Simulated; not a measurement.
# Ru3W: from a guess to a relaxed structure, part 3 of 3

Aim: relax a trial structure of Ru3W and see where it ends.

DFT PBE, scalar-relativistic, plane waves, PAW. The steps go on from the part before.

### 4 Spin check on a coarse mesh

Input file input.yaml:

```yaml
crystal:
  lattice:
    - [3.8979059251, 0.0, 0.0]
    - [-1.9489529626, 3.3756855527, 0.0]
    - [0.0, 0.0, 5.2809279492]
  atoms:
    - { symbol: Ru, position: [0.3333333333, 0.6666666667, 0.211955468], spin: 1.0 }
    - { symbol: Ru, position: [0.6666666667, 0.3333333333, 0.0768064462], spin: 1.0 }
    - { symbol: Ru, position: [0.3333333333, 0.6666666667, 0.7224889523], spin: 1.0 }
    - { symbol: W, position: [0.0, 0.0, 0.5221451735] }
basis:
  ecutwfc: 420
kpoints:
  mp_grid: { grid: [6, 6, 4] }
hamiltonian:
  xc: pbe
scf:
  occupations: { method: gaussian, width: 0.1 }
  lower_state_search: "off"
output:
  forces: true
  stress: true
  eigenvalues: true
  populations: true
magnetization:
  spin_polarized: true
```

Started as:

```console
$ dft run input.yaml --threads 1 --pin off --max-ram 2560MiB --backend cpu --events-out ev --progress --plain --runs-dir out
```

Log (excerpt; [...] marks lines left out):

```text
[...]
SCF converged after 18 iterations
Magnetization: -0.0000 μB (31.0000 up, 31.0000 down)
Absolute magnetization: 0.0000 μB (∫|ρ↑−ρ↓|, with the PAW one-centre terms)
Spin contamination: 0.0000 ħ² per cell (⟨S²⟩ above its minimum at these occupations)
[...]
        0.001746       0.000000       0.000000
        0.000000       0.001746       0.000000
        0.000000       0.000000      -0.002713
  P = ⅓ Tr σ = 0.0003 GPa (0.003 kbar)
--- Band table (eV; the first three rows and the last of 48) ---
[...]
--- Löwdin populations: 4 sites ---
  site symbol       q [e]    m [muB]
     0     Ru     15.9740     0.0000
     1     Ru     15.9765    -0.0000
     2     Ru     16.1466     0.0000
     3      W     13.5898    -0.0000
  spilling = 0.005050 (of n_electrons = 62.000000)
```

Run time: 15 s. Hardware: 1 thread of Intel Xeon Platinum 8488C (Sapphire Rapids), shared host; peak memory 0.44 GiB.

Site by site:

```csv
atom,Löwdin electrons
Ru1,15.97
Ru2,15.98
Ru3,16.15
W4,13.59
```

The Löwdin counts miss 0.31 of the 62 electrons, which the atomic orbitals do not span, so they are no charges.

The same cell is solved with trial moments on Ru. The largest site moment that stays is 0.00 μB and the cell's total 0.00 μB. The workflow keeps spin only above 0.25 μB on a site, so the next run goes without spin.

### 5 Full relaxation

The end of the coarse run is made exact in the group found at a tolerance of 0.06 Å and reduced to its primitive cell.

Input file input.yaml:

```yaml
crystal:
  lattice:
    - [3.8979059251, 0.0, 0.0]
    - [-1.9489529626, 3.3756855527, 0.0]
    - [0.0, 0.0, 5.2809279492]
  atoms:
    - { symbol: Ru, position: [0.3333333333, 0.6666666667, 0.211955468] }
    - { symbol: Ru, position: [0.6666666667, 0.3333333333, 0.0768064462] }
    - { symbol: Ru, position: [0.3333333333, 0.6666666667, 0.7224889523] }
    - { symbol: W, position: [0.0, 0.0, 0.5221451735] }
basis:
  ecutwfc: 420
kpoints:
  mp_grid: { grid: [12, 12, 10] }
hamiltonian:
  xc: pbe
scf:
  occupations: { method: gaussian, width: 0.1 }
output:
  forces: true
  stress: true
  eigenvalues: true
  write_density: true
  write_potential: true
  elf: true
  volumetric_format: npy
relax:
  adjacent_minimum: "off"
  f_tol: 0.01
  max_steps: 80
  cell: { stress_tol: 0.05 }
```

Started as:

```console
$ dft run input.yaml --threads 1 --pin off --max-ram 2560MiB --backend cpu --events-out ev --progress --plain --runs-dir out
```

Log:

```text
Warning: RAYON_NUM_THREADS=1 ignored (pool sized by the plan → 1); use --threads N
[... 9 set-up lines as earlier in the session ...]
Crystal: 4 atoms, lattice volume = 69.487 Å³
Basis set: ecut = 420 eV, 1385 PW (Γ), exchange–correlation on 54×54×72 points (8 copies of the dense FFT grid, shifted against one another)
Bands: 38, of which v1, the nominal top of the filled ones, is band 31 counted from 1 (30 counted from 0)
[... 1 set-up line as earlier in the session ...]
Space group: P3m1 (ITA 156), of the structure as read, at distance tolerance 4.1e-5 Å
k-points: 162 of 1440 (time reversal used)
[... 8 set-up lines as earlier in the session ...]
SCF iter   1: F=—  HF=-28017.487781 eV  |F-HF|=—  |Δ(HF+E_count)|=         —  Δρ=1.39e-2  dr2=1.76e-1  ethr=1.77e-3  ⟨swp⟩=5.0  Hψ=24288  notcnv=0
preconditioner: auto → Kerker (q_TF=auto, 2.677 Å⁻¹)  [metal: Δε(μ)=0.004 eV  Ē_g=4.563 eV  σ=0.100 eV  W_gap=0.02  n_scr=22 (ndim 8)  ℏωp=24.4 eV  f_vac=0.000  D(μ)=2.83/eV (n_scr^D=22)]
SCF iter   2: F=—  HF=-28017.475731 eV  |F-HF|=—  |Δ(HF+E_count)|=   1.21e-2  Δρ=6.83e-3  dr2=4.67e-2  ethr=2.85e-4  ⟨swp⟩=1.0  Hψ=7452  notcnv=0
SCF iter   3: F=—  HF=-28017.471593 eV  |F-HF|=—  |Δ(HF+E_count)|=   4.14e-3  Δρ=8.58e-4  dr2=1.21e-3  ethr=7.54e-5  ⟨swp⟩=1.5  Hψ=6066  notcnv=0
SCF iter   4: F=—  HF=-28017.471406 eV  |F-HF|=—  |Δ(HF+E_count)|=   1.87e-4  Δρ=2.23e-4  dr2=9.55e-5  ethr=1.95e-6  ⟨swp⟩=2.3  Hψ=8343  notcnv=0
SCF iter   5: F=—  HF=-28017.471401 eV  |F-HF|=—  |Δ(HF+E_count)|=   4.72e-6  Δρ=6.07e-5  dr2=3.21e-6  ethr=1.54e-7  ⟨swp⟩=2.1  Hψ=8842  notcnv=0
SCF iter   6: F=—  HF=-28017.471401 eV  |F-HF|=—  |Δ(HF+E_count)|=   3.56e-8  Δρ=1.78e-5  dr2=2.91e-7  ethr=5.18e-9  ⟨swp⟩=2.2  Hψ=9446  notcnv=0
SCF iter   7: F=-28017.471401 eV  HF=-28017.471401 eV  |F-HF|=2.81e-9  |Δ(HF+E_count)|=   2.31e-8  Δρ=4.24e-6  dr2=1.33e-8  ethr=1.61e-10  ⟨swp⟩=12.5  Hψ=41784  notcnv=0
SCF 1 converged in 7 iterations: F = -28017.471401 eV  dr2 = 1.33e-8
relax step   1: F+E_penalty+E_count = -28017.47140142 eV  Δ(F+E_penalty+E_count) = +0.000e0 eV  max|allowed force component| = 6.354e-2 eV/Å  Δτ_max = 0.0000 Å  P = -0.022 GPa  Ω = 69.487 Å³  (7 SCF iters, dr2 threshold 1.00e-7 eV, accepted)
Crystal: 4 atoms, lattice volume = 69.415 Å³
[... 2 set-up lines as earlier in the session ...]
iter 1 solved again at ethr=1.33e-6 eV; its pass at ethr=3.10e-3 eV (dr2=8.26e-4 eV) is discarded
SCF iter   1: F=—  HF=-28017.471697 eV  |F-HF|=—  |Δ(HF+E_count)|=         —  Δρ=1.12e-3  dr2=8.33e-4  ethr=1.33e-6  ⟨swp⟩=2.0  Hψ=24001  notcnv=0
preconditioner: auto → Kerker (q_TF=auto, 2.677 Å⁻¹)  [metal: Δε(μ)=0.003 eV  Ē_g=4.557 eV  σ=0.100 eV  W_gap=0.02  n_scr=22 (ndim 8)  ℏωp=24.4 eV  f_vac=0.000  D(μ)=2.93/eV (n_scr^D=22)]
SCF iter   2: F=—  HF=-28017.471641 eV  |F-HF|=—  |Δ(HF+E_count)|=   5.52e-5  Δρ=6.18e-4  dr2=2.99e-4  ethr=1.33e-6  ⟨swp⟩=1.0  Hψ=6156  notcnv=0
SCF iter   3: F=—  HF=-28017.471607 eV  |F-HF|=—  |Δ(HF+E_count)|=   3.46e-5  Δρ=7.82e-5  dr2=9.90e-6  ethr=4.82e-7  ⟨swp⟩=1.9  Hψ=10525  notcnv=0
SCF iter   4: F=—  HF=-28017.471619 eV  |F-HF|=—  |Δ(HF+E_count)|=   1.24e-5  Δρ=2.53e-5  dr2=6.24e-7  ethr=1.60e-8  ⟨swp⟩=2.0  Hψ=8637  notcnv=0
iter 5 did not close the SCF: its close was put off for the readings that it lacked (scf_convergence_deferred on its scf_iter line)
SCF iter   5: F=-28017.471619 eV  HF=-28017.471619 eV  |F-HF|=3.07e-8  |Δ(HF+E_count)|=   9.93e-8  Δρ=7.77e-6  dr2=7.02e-8  ethr=1.01e-9  ⟨swp⟩=2.0  Hψ=8461  notcnv=0
SCF iter   6: F=-28017.471619 eV  HF=-28017.471619 eV  |F-HF|=1.42e-9  |Δ(HF+E_count)|=   7.96e-9  Δρ=2.76e-6  dr2=6.89e-9  ethr=1.13e-10  ⟨swp⟩=6.8  Hψ=38263  notcnv=0
SCF 2 converged in 6 iterations: F = -28017.471619 eV  dr2 = 6.89e-9
relax step   2: F+E_penalty+E_count = -28017.47161909 eV  Δ(F+E_penalty+E_count) = -2.177e-4 eV  max|allowed force component| = 3.873e-2 eV/Å  Δτ_max = 0.0087 Å  P = +0.172 GPa  Ω = 69.415 Å³  energy of the carried Pulay correction = +2.913e-5 eV  (6 SCF iters, dr2 threshold 2.52e-7 eV, accepted)
Crystal: 4 atoms, lattice volume = 69.462 Å³
iter 1 solved again at ethr=3.01e-7 eV; its pass at ethr=3.10e-3 eV (dr2=1.87e-4 eV) is discarded
SCF iter   1: F=—  HF=-28017.471764 eV  |F-HF|=—  |Δ(HF+E_count)|=         —  Δρ=4.80e-4  dr2=1.91e-4  ethr=3.01e-7  ⟨swp⟩=2.6  Hψ=23536  notcnv=0
preconditioner: auto → Kerker (q_TF=auto, 2.677 Å⁻¹)  [metal: Δε(μ)=0.003 eV  Ē_g=4.555 eV  σ=0.100 eV  W_gap=0.02  n_scr=22 (ndim 8)  ℏωp=24.4 eV  f_vac=0.000  D(μ)=2.95/eV (n_scr^D=22)]
SCF iter   2: F=—  HF=-28017.471753 eV  |F-HF|=—  |Δ(HF+E_count)|=   1.06e-5  Δρ=2.64e-4  dr2=6.67e-5  ethr=3.01e-7  ⟨swp⟩=1.0  Hψ=6156  notcnv=0
SCF iter   3: F=—  HF=-28017.471757 eV  |F-HF|=—  |Δ(HF+E_count)|=   4.06e-6  Δρ=3.46e-5  dr2=1.77e-6  ethr=1.08e-7  ⟨swp⟩=2.3  Hψ=8795  notcnv=0
SCF iter   4: F=—  HF=-28017.471757 eV  |F-HF|=—  |Δ(HF+E_count)|=   4.08e-7  Δρ=1.15e-5  dr2=1.63e-7  ethr=2.86e-9  ⟨swp⟩=2.0  Hψ=9182  notcnv=0
iter 5 did not close the SCF: its close was put off for the readings that it lacked (scf_convergence_deferred on its scf_iter line)
SCF iter   5: F=-28017.471757 eV  HF=-28017.471757 eV  |F-HF|=1.27e-8  |Δ(HF+E_count)|=   2.67e-8  Δρ=4.44e-6  dr2=2.15e-8  ethr=2.62e-10  ⟨swp⟩=2.0  Hψ=8680  notcnv=0
SCF iter   6: F=-28017.471757 eV  HF=-28017.471757 eV  |F-HF|=2.58e-10  |Δ(HF+E_count)|=   2.79e-9  Δρ=1.41e-6  dr2=1.62e-9  ethr=3.47e-11  ⟨swp⟩=6.3  Hψ=36870  notcnv=0
SCF 3 converged in 6 iterations: F = -28017.471757 eV  dr2 = 1.62e-9
relax step   3: F+E_penalty+E_count = -28017.47175652 eV  Δ(F+E_penalty+E_count) = -1.374e-4 eV  max|allowed force component| = 6.978e-3 eV/Å  Δτ_max = 0.0034 Å  P = +0.007 GPa  Ω = 69.462 Å³  energy of the carried Pulay correction = +9.887e-6 eV  (6 SCF iters, dr2 threshold 9.75e-8 eV, accepted)
Initial wavefunctions: pseudopotential atomic-orbital guess (no wavefunctions were taken with the density)
iter 1 solved again at ethr=5.35e-8 eV; its pass at ethr=3.10e-3 eV (dr2=3.32e-5 eV) is discarded
SCF iter   1: F=—  HF=-28017.471734 eV  |F-HF|=—  |Δ(HF+E_count)|=         —  Δρ=2.19e-5  dr2=1.05e-8  ethr=5.35e-8  ⟨swp⟩=3.5  Hψ=41117  notcnv=0
preconditioner: auto → Kerker (q_TF=auto, 2.677 Å⁻¹)  [metal: Δε(μ)=0.002 eV  Ē_g=4.554 eV  σ=0.100 eV  W_gap=0.01  n_scr=22 (ndim 8)  ℏωp=24.4 eV  f_vac=0.000  D(μ)=2.95/eV (n_scr^D=22)]
SCF iter   2: F=—  HF=-28017.471750 eV  |F-HF|=—  |Δ(HF+E_count)|=   1.61e-5  Δρ=1.11e-5  dr2=3.03e-9  ethr=1.69e-11  ⟨swp⟩=2.6  Hψ=12010  notcnv=0
SCF iter   3: F=—  HF=-28017.471751 eV  |F-HF|=—  |Δ(HF+E_count)|=   4.73e-7  Δρ=9.44e-7  dr2=3.30e-10  ethr=4.89e-12  ⟨swp⟩=1.0  Hψ=6202  notcnv=0
SCF iter   4: F=—  HF=-28017.471751 eV  |F-HF|=—  |Δ(HF+E_count)|=   2.04e-9  Δρ=3.36e-7  dr2=1.15e-10  ethr=1.00e-12  ⟨swp⟩=1.0  Hψ=6156  notcnv=0
iter 5 did not close the SCF: its close was put off for the readings that it lacked (scf_convergence_deferred on its scf_iter line)
SCF iter   5: F=-28017.471751 eV  HF=-28017.471751 eV  |F-HF|=1.46e-11  |Δ(HF+E_count)|=  4.37e-11  Δρ=1.16e-7  dr2=8.50e-12  ethr=1.00e-12  ⟨swp⟩=1.0  Hψ=6156  notcnv=0
iter 6 did not close the SCF: its close was put off for the readings that it lacked (scf_convergence_deferred on its scf_iter line)
SCF iter   6: F=-28017.471751 eV  HF=-28017.471751 eV  |F-HF|=0.00e0  |Δ(HF+E_count)|=  1.46e-11  Δρ=4.70e-8  dr2=1.35e-12  ethr=1.00e-12  ⟨swp⟩=1.0  Hψ=6156  notcnv=0
iter 7 did not close the SCF: its close was put off for the readings that it lacked (scf_convergence_deferred on its scf_iter line)
SCF iter   7: F=-28017.471751 eV  HF=-28017.471751 eV  |F-HF|=7.28e-12  |Δ(HF+E_count)|=  7.28e-12  Δρ=1.49e-8  dr2=1.47e-13  ethr=1.00e-12  ⟨swp⟩=1.0  Hψ=6156  notcnv=0
iter 8 did not close the SCF: its close was put off for the readings that it lacked (scf_convergence_deferred on its scf_iter line)
SCF iter   8: F=-28017.471751 eV  HF=-28017.471751 eV  |F-HF|=3.64e-12  |Δ(HF+E_count)|=  7.28e-12  Δρ=4.74e-9  dr2=1.83e-14  ethr=1.00e-12  ⟨swp⟩=1.0  Hψ=6156  notcnv=0
SCF iter   9: F=-28017.471751 eV  HF=-28017.471751 eV  |F-HF|=0.00e0  |Δ(HF+E_count)|=  7.28e-12  Δρ=1.46e-9  dr2=2.52e-15  ethr=1.00e-12  ⟨swp⟩=3.0  Hψ=19169  notcnv=0
SCF 4 converged in 9 iterations: F = -28017.471751 eV  dr2 = 2.52e-15
relax step   4: F+E_penalty+E_count = -28017.47175085 eV  Δ(F+E_penalty+E_count) = +5.672e-6 eV  max|allowed force component| = 6.972e-3 eV/Å  Δτ_max = 0.0000 Å  P = +0.007 GPa  Ω = 69.462 Å³  stress off target by 3.33e-2 GPa  SCF on the basis re-selected at this cell (its energy is not comparable with the rows above)  (9 SCF iters)
basis re-selected at this cell: Δ(F+E_penalty+E_count) = +5.672e-6 eV, ΔP = +0.000 GPa vs the last step (what re-selecting the basis moved, of the pressure what is left beyond the Pulay correction that the steps carried, after the strain that the cell walked since its last selection, with what the two solves' SCF thresholds leave and, on support functions, any second-order correction that the steps lacked; it is no measure of the basis error at this ecutwfc). This SCF's stress stands 3.33e-2 GPa from its target on what of the cell is left free (relax.cell.stress_tol is 5.00e-2 GPa) and its largest allowed force component is 6.97e-3 eV/Å (relax.f_tol is 1.00e-2 eV/Å): within both
SCF converged after 9 iterations
Free energy (F): -28017.471751 eV
Harris-Foulkes:  -28017.471751 eV  (|F-HF|=0.00e0)
Internal energy: -28017.457015 eV  (E = F + TS)
E sigma→0 (E₀):  -28017.464383 eV
Entropy (-TS):   -0.014736 eV (-3.684 meV/atom)
Fermi energy:    18.117209 eV
--- Per-component energies (eV) ---
  E_band       = -546.765836
  E_kinetic    = 1990.044439
  E_local      = -5811.129065  (includes V_loc(G=0)·N_el)
  E_nonlocal   = 1035.317062
  E_hartree    = 1991.440190
  E_xc         = -834.352015
  E_vxc        = -950.741170  (∫ρ·V_xc dr)
  E_paw        = -18946.648350  (= ΣΔE_a)
  E_vpaw       = -793.136849  (= ΣTr[D̂ρ^β])
  E_aug_tail   = -0.000632  (compensation charges beyond the density's cutoff)
  E_ewald      = -7442.128644
  E_smearing   = -0.014736  (= −TS)
  E_closure    = 0.000000  (closes the sum)
  Σ components = -28017.471751   (vs F -28017.471751, Δ=0.00e0)
--- Forces (eV/Å), atoms counted from 1 ---
  atom   1  Ru    -0.00000000     0.00000000     0.00317237
  atom   2  Ru    -0.00000000     0.00000000    -0.00697204
  atom   3  Ru     0.00000000    -0.00000000     0.00365921
  atom   4  W      0.00000000    -0.00000000     0.00014054
  max |Σ_I F_I| component: 8.23e-8 eV/Å
--- Stress (GPa, compression-positive) ---
        0.027512       0.000000      -0.000000
        0.000000       0.027512       0.000000
       -0.000000       0.000000      -0.033336
  P = ⅓ Tr σ = 0.0072 GPa (0.072 kbar)
--- Band table (eV; the first three rows and the last of 162) ---
  k-point 0: bands = ["-56.0645", "-55.0184", "-54.5312", "-54.1571", "-25.3739", "-25.3739", "-25.0686", "-24.4895", "-24.3359", "-24.3359", "-24.2050", "-24.2050", "-24.1285", "-20.2828", "-20.2221", "-20.2221", "10.9828", "13.2409", "13.2409", "13.5682", "13.9786", "13.9786", "14.5060", "15.5773", "15.5773", "15.9174", "15.9174", "16.1081", "17.6472", "17.6472", "18.0457", "18.6347", "18.6347", "20.0682", "20.0682", "20.6328", "21.2509", "21.2509"]
  k-point 1: bands = ["-56.0645", "-55.0183", "-54.5312", "-54.1573", "-25.3737", "-25.3737", "-25.0579", "-24.4900", "-24.3366", "-24.3366", "-24.2045", "-24.2045", "-24.1397", "-20.2830", "-20.2221", "-20.2221", "11.0548", "13.2816", "13.2816", "13.6224", "13.9970", "13.9970", "14.4734", "15.5120", "15.5120", "15.8497", "15.8497", "16.0067", "17.6629", "17.6629", "18.0007", "18.6760", "18.6760", "20.1078", "20.1078", "20.3889", "21.2478", "21.2478"]
  k-point 2: bands = ["-56.0644", "-55.0180", "-54.5313", "-54.1576", "-25.3732", "-25.3732", "-25.0284", "-24.4917", "-24.3386", "-24.3386", "-24.2030", "-24.2030", "-24.1702", "-20.2833", "-20.2220", "-20.2220", "11.2651", "13.3989", "13.3989", "13.7432", "14.0513", "14.0513", "14.3796", "15.3486", "15.3486", "15.6522", "15.6522", "15.7814", "17.7228", "17.7228", "17.8584", "18.7573", "18.7573", "19.8978", "20.2170", "20.2170", "21.2393", "21.2393"]
  k-point 161: bands = ["-56.0559", "-54.9294", "-54.6234", "-54.1668", "-25.5204", "-25.1437", "-25.1203", "-24.5206", "-24.3744", "-24.2938", "-24.2295", "-24.2118", "-24.1587", "-20.2520", "-20.2358", "-20.2047", "12.9820", "14.0437", "14.1071", "14.2234", "14.4604", "14.9762", "14.9966", "15.0118", "15.3653", "16.0380", "16.2219", "16.3222", "16.6935", "16.8182", "17.6463", "17.9002", "18.9141", "19.1643", "19.9940", "20.0758", "21.1134", "21.8979"]
--- Relaxed structure (3 steps of the walk, 3 accepted, 1 SCFs on fresh bases) ---
  F+E_penalty+E_count = -28017.47175085 eV   max|allowed force component| = 6.972e-3 eV/Å   (the final SCF, on the basis selected at the relaxed cell)
  cell:  # Å, volume = 69.4624 Å³
    - [3.9000558004054335, 2.88834883665236e-11, -2.258210484965481e-19]
    - [-1.9500279002277305, 3.3775473993135163, 6.235198194953676e-33]
    - [-3.0594496363764997e-19, -1.7663740711641952e-19, 5.273242248351617]
  atoms:
    - { symbol: Ru, position: [0.33333333333333326, 0.6666666666666665, 0.2123093645284247] }
    - { symbol: Ru, position: [0.6666666666666666, 0.33333333333333326, 0.07742471771790276] }
    - { symbol: Ru, position: [0.33333333333333326, 0.6666666666666665, 0.7225155127919396] }
    - { symbol: W, position: [-1.8619358834680162e-17, -2.3187467226770125e-17, 0.5211464449617327] }
```

Wall time 2 min (1 thread of Intel Xeon Platinum 8488C (Sapphire Rapids), shared host); peak memory 0.65 GiB.

Step by step:

```
step  energy from step 1 (eV/cell)  largest force component (eV/Å)  pressure (GPa)  volume (Å³)
   1                        0.0000                          0.0635           -0.02        69.49
   2                       -0.0002                          0.0387            0.17        69.41
   3                       -0.0004                          0.0070            0.01        69.46
   4                       -0.0004                          0.0070            0.01        69.46
```

Step 1 is the start. Step 4 repeats the geometry before it on a plane-wave basis chosen anew for that cell, so its energy need not be comparable with the rows above.

|  | before | after | change |
| --- | --- | --- | --- |
| a (Å) | 3.898 | 3.900 | +0.1 % |
| b (Å) | 3.898 | 3.900 | +0.1 % |
| c (Å) | 5.281 | 5.273 | -0.1 % |
| volume (Å³/atom) | 17.37 | 17.37 | 0.0 % |
| shortest distance (Å) | 2.361 | 2.361 | 0.0 % |
| space group (0.01 Å) | P3m1 | P3m1 | same |

Forces and stress were held to the start's 6 operations: a distortion of lower symmetry was not tested.

Density in a lattice plane of the grid's cell (edges 3.90 and 5.27 Å, at 0.667 of the third edge), which holds Ru.

Ten even steps from '0' (0.13 e/Å³) to '9' (9.93 e/Å³):
```
000000000000000000
000000000000000000
000012321000000000
000246764200000000
001369996310000000
001369996310000000
000247774200000000
000123332000000000
000000000000000000
000000000000000000
000000000000000000
000000000000000000
000012221000000000
000145654100000000
001368986310000000
001379997310000000
000257875200000000
000124442100000000
000001110000000000
000000000000000000
```
Columns run along the first of these edges and rows up along the second, over one cell in 18 and 20 even steps from the bottom left corner. Atoms in the plane (fractional): Ru at (0.33, 0.21), Ru at (0.33, 0.72).

ELF in the same plane.

Values, 12 rows by 8 columns:
```
0.23 0.24 0.27 0.29 0.24 0.24 0.16 0.15
0.23 0.27 0.60 0.62 0.39 0.20 0.25 0.25
0.28 0.46 0.59 0.43 0.62 0.26 0.31 0.30
0.38 0.44 0.64 0.59 0.56 0.35 0.29 0.23
0.36 0.33 0.45 0.50 0.31 0.40 0.19 0.16
0.27 0.38 0.25 0.23 0.34 0.35 0.14 0.15
0.26 0.31 0.24 0.24 0.28 0.31 0.17 0.16
0.33 0.27 0.57 0.60 0.34 0.29 0.31 0.29
0.33 0.42 0.62 0.49 0.59 0.28 0.35 0.33
0.32 0.41 0.63 0.52 0.57 0.29 0.26 0.22
0.29 0.28 0.50 0.55 0.32 0.30 0.21 0.19
0.24 0.33 0.27 0.26 0.31 0.29 0.15 0.14
```
Columns run along the first of these edges and rows up along the second, over one cell in 8 and 12 even steps from the bottom left corner. Atoms in the plane (fractional): Ru at (0.33, 0.21), Ru at (0.33, 0.72).

Both are smooth fields of the valence electrons: close to the nuclei they are not physical.

Outside the cores ELF peaks at 0.46 on the W–Ru line, 1.3 Å from W.

### 6 What came out

The summary covers parts 1 to 3. Changes of volume or cell count from the first structure of part 1.

| quantity | value |
| --- | --- |
| symmetry at the end (tolerance 0.05 Å) | space group P3m1 (No. 156) |
| conventional cell | a = 3.900 Å, b = 3.900 Å, c = 5.273 Å, α = 90.00°, β = 90.00°, γ = 120.00° |
| volume | 17.37 Å³/atom |
| energy over the elements | +0.86 eV/atom |
| gap on the mesh | none (metal) |

The space group P3m1 (No. 156) is kept, and the volume per atom grows by 18.0 % from the first guess. With a positive formation energy it can't be a ground state. No finished test with a distortion of lower symmetry is shown, so the end may be a saddle point. The runs treat W without spin-orbit coupling. Where forces pass 15 eV/Å atoms stand far too close, the PAW spheres overlap strongly and those numbers are rough. Other magnetic orders were not searched.
